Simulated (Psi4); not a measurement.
# CH3I (methyl iodide): TPSS/def2-SVP (core potential, sweep point 5)

What is the vertical ionisation energy of CH3I (methyl iodide) at TPSS/def2-SVP (core potential, sweep point 5)? 

The calculation is run with Psi4 1.11.

4 further runs of the same task are left out: 4 set aside as unsound or not needed.

**1. The system as given**

CH3I: 5 atoms, total charge 0, spin state singlet. SMILES: `CI`. The coordinates come from a PBE0-D4/def2-TZVP relaxation.

Bond lengths: C1–I2 2.129 Å, C1–H3 1.086 Å, C1–H4 1.086 Å, C1–H5 1.086 Å. Angles: I2–C1–H3 107.7°, I2–C1–H4 107.7°, I2–C1–H5 107.7°, H3–C1–H4 111.2°, H3–C1–H5 111.2°, H4–C1–H5 111.2°.

**2. A single-point energy at TPSS/def2-SVP (core potential, sweep point 5)**

File input.in:

```
memory 1600 MB

molecule m {
  0 1
  C     -0.044100    -0.162730     0.153180
  I      0.368060     1.358130    -1.278460
  H      0.760650    -0.889590     0.103440
  H     -0.088230     0.307420     1.130650
  H     -0.996380    -0.613220    -0.108810
  symmetry c1
}

set basis def2-SVP
set reference rks
set puream true
set scf_type pk
set dft_radial_points 75
set dft_spherical_points 302

energy_value, wavefunction = energy('tpss', return_wfn=True)
```

Command:

```console
psi4 input.in input.out -n 1
```

input.out:

```text
[...]
    !!!  WARNING: ECP capability is in beta. Please check occupations closely.  !!!
[...]
  Running in c1 symmetry.
[...]
  Nuclear repulsion =   61.822912910671484
[...]
  Multiplicity = 1
[...]
  Nalpha       = 17
  Nbeta        = 17
[...]
    Number of basis functions: 55
[...]
   @RKS iter   1:  -337.21665397136962   -2.69767e+00   1.22934e-02 DIIS/ADIIS
[...]
   @RKS iter   8:  -337.47629807678032   -4.47034e-09   2.76567e-07 DIIS
[...]
    Orbital Energies [Eh]
    ---------------------
    Doubly Occupied:
       1A    -10.048610     2A     -6.637408     3A     -4.698608
       4A     -4.682034     5A     -4.682034     6A     -1.813151
       7A     -1.808320     8A     -1.808320     9A     -1.794636
      10A     -1.794636    11A     -0.699627    12A     -0.590998
      13A     -0.402623    14A     -0.402620    15A     -0.330951
      16A     -0.225602    17A     -0.225601
[...]
  @RKS Final Energy:  -337.47629807678032
   => Energetics <=
    Nuclear Repulsion Energy =             61.8229129106714836
    One-Electron Energy =                -693.7967354217142883
    Two-Electron Energy =                 323.1463395331509219
    DFT Exchange-Correlation Energy =     -28.6488150988883952
    Empirical Dispersion Energy =           0.0000000000000000
    VV10 Nonlocal Energy =                  0.0000000000000000
    Total Energy =                       -337.4762980767803242
[...]
 Multipole Moments:
 ------------------------------------------------------------------------------------
     Multipole            Electronic (a.u.)      Nuclear  (a.u.)        Total (a.u.)
 ------------------------------------------------------------------------------------
 L = 1.  Multiply by 2.5417464519 to convert [e a0] to [Debye]
 Dipole X            :          4.3579234           -4.4814188           -0.1234954
 Dipole Y            :         16.0806022          -16.5362928           -0.4556906
 Dipole Z            :        -15.1372896           15.5662439            0.4289543
 Magnitude           :                                                    0.6378925
[...]
```

Wall time 8.1 s (1 thread of Intel Xeon at 2.70GHz, shared host); peak memory 0.62 GiB.

**3. The doublet cation at the same level**

File input.dat:

```
memory 1600 mb

molecule geom {
  1 2
  C     -0.044100    -0.162730     0.153180
  I      0.368060     1.358130    -1.278460
  H      0.760650    -0.889590     0.103440
  H     -0.088230     0.307420     1.130650
  H     -0.996380    -0.613220    -0.108810
  symmetry c1
}

set {
  basis def2-SVP
  reference uks
  puream true
  scf_type pk
  dft_radial_points 75
  dft_spherical_points 302
  maxiter 100
}

energy("tpss")
print_variables()
```

Command:

```console
psi4 -i input.dat -o output.dat -n 1
```

output.dat:

```text
[...]
    !!!  WARNING: ECP capability is in beta. Please check occupations closely.  !!!
[...]
  Running in c1 symmetry.
[...]
  Nuclear repulsion =   61.822912910671484
[...]
  Multiplicity = 2
[...]
  Nalpha       = 17
  Nbeta        = 16
[...]
    Number of basis functions: 55
[...]
   @UKS iter   1:  -336.94584611876473   -2.42686e+00   1.04733e-02 ADIIS/DIIS
[...]
   @UKS iter  10:  -337.12000369038793   -3.27589e-09   2.40462e-07 DIIS
[...]
   @S^2 Observed:                7.520624882E-01
[...]
    Orbital Energies [Eh]
    ---------------------
    Alpha Occupied:
       1A    -10.280853     2A     -6.956284     3A     -5.016893
       4A     -5.009379     5A     -4.992975     6A     -2.134902
       7A     -2.134135     8A     -2.120680     9A     -2.114631
      10A     -2.111766    11A     -0.975143    12A     -0.854750
      13A     -0.637254    14A     -0.625948    15A     -0.593483
      16A     -0.539690    17A     -0.501087
    Alpha Virtual:
      18A     -0.302114    19A     -0.125009    20A     -0.089664
      21A     -0.084370    22A      0.019457    23A      0.042075
      24A      0.064921    25A      0.095200    26A      0.096752
[...]
  @UKS Final Energy:  -337.12000369038793
   => Energetics <=
    Nuclear Repulsion Energy =             61.8229129106714836
    One-Electron Energy =                -684.0090878278460877
    Two-Electron Energy =                 313.4248549091092286
    DFT Exchange-Correlation Energy =     -28.3586836823225319
    Empirical Dispersion Energy =           0.0000000000000000
    VV10 Nonlocal Energy =                  0.0000000000000000
    Total Energy =                       -337.1200036903879322
[...]
 Multipole Moments:
 ------------------------------------------------------------------------------------
     Multipole            Electronic (a.u.)      Nuclear  (a.u.)        Total (a.u.)
 ------------------------------------------------------------------------------------
 L = 1.  Multiply by 2.5417464519 to convert [e a0] to [Debye]
 Dipole X            :          4.2798703           -4.4814188           -0.2015485
 Dipole Y            :         15.7708794          -16.5362928           -0.7654134
 Dipole Z            :        -14.8705737           15.5662439            0.6956702
 Magnitude           :                                                    1.0537725
[...]
```

Wall time 13 s (1 thread of Intel Xeon at 2.70GHz, shared host); peak memory 0.62 GiB.

**4. Summary of results**

At TPSS/def2-SVP (core potential, sweep point 5):

```
                                          quantity          value
                        singlet CH3I: total energy  -337.47630 Eh
                       singlet CH3I: dipole moment         1.62 D
                         singlet CH3I: HOMO energy       -6.14 eV
                         singlet CH3I: LUMO energy       -1.36 eV
                       singlet CH3I: HOMO–LUMO gap        4.77 eV
                      doublet cation: total energy  -337.12000 Eh
doublet cation: HOMO energy (highest over α and β)      -13.31 eV
 doublet cation: LUMO energy (lowest over α and β)      -13.18 eV
                              doublet cation: ⟨S²⟩          0.752
vertical ionisation energy (to the doublet cation)       9.695 eV
```

What this shows: Removing an electron at fixed nuclei costs 9.70 eV (935 kJ/mol). −ε(HOMO) before ionisation, 6.14 eV, is 3.56 eV below this ionisation energy.
